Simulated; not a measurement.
# TiS2: the cost of one run

Computed with an electronic-structure code (DFT PBE, scalar-relativistic, plane waves, PAW, unless a step's input says otherwise).

### Step 1. Starting point

Symmetry: R-3m, No. 166, trigonal system. Conventional cell: a = 3.416 Å, b = 3.416 Å, c = 21.117 Å, α = 90.00°, β = 90.00°, γ = 120.00°. Around Ti (site symmetry -3m) lie 6 S at 2.43 Å. S (site symmetry 3m) has 3 Ti at 2.43 Å in its first shell of neighbours.

Structure file:

```
Ti S
1.0
     1.70804    0.98613    7.03883
    -1.70804    0.98613    7.03883
     0.00000   -1.97227    7.03883
Ti S
1 2
Direct
  0.50000 0.50000 0.50000
  0.09951 0.09951 0.09951
  0.90049 0.90049 0.90049
```

The cell was relaxed beforehand at this level, from a generated guess; it needn't be the stable form of this composition. At a tolerance of 0.05 Å it has space group R-3m (No. 166); it has 23.71 Å³/atom, an uncorrected energy of -1.30 eV/atom over the elements.

### Step 2. Bands, states and charges

Contents of input.yaml:

```yaml
crystal:
  lattice:
    - [1.708035248, 0.9861346102, 7.0388343079]
    - [-1.708035248, 0.9861346102, 7.0388343079]
    - [0.0, -1.9722692204, 7.0388343079]
  atoms:
    - { symbol: Ti, position: [0.5, 0.5, 0.5] }
    - { symbol: S, position: [0.0995102522, 0.0995102522, 0.0995102522] }
    - { symbol: S, position: [0.9004897478, 0.9004897478, 0.9004897478] }
basis:
  ecutwfc: 420
kpoints:
  mp_grid: { grid: [18, 18, 18] }
  band_path:
    path:
      - [[0.0, 0.0, 0.0], [0.5, 0.5, 0.5], [0.82024815, 0.17975185, 0.5]]
      - [[0.5, -0.17975185, 0.17975185], [0.5, 0.0, 0.0], [0.0, 0.0, 0.0], [0.33987592, -0.33987592, 0.0]]
      - [[0.66012408, 0.0, 0.33987592], [0.5, 0.0, 0.5], [0.0, 0.0, 0.0]]
    npoints: 14
hamiltonian:
  xc: pbe
scf:
  occupations: { method: gaussian, width: 0.1 }
  n_extra_bands: 7
output:
  forces: true
  stress: true
  eigenvalues: true
  populations: true
  dos: { projected: true, de: 0.02, nscf_kmesh: { grid: [22, 22, 22] } }
  bader: true
  write_density: true
  write_potential: true
  elf: true
  volumetric_format: npy
```

The run is started by

```console
> dft run input.yaml --threads 1 --pin off --max-ram 2560MiB --backend cpu --events-out ev --progress --plain --runs-dir out
```

**Question.** How long does this run take on 1 thread of Intel Xeon 6975P-C (Granite Rapids), shared host, and how much memory does it need?

About 86 s, with a peak of 1.2 GiB.
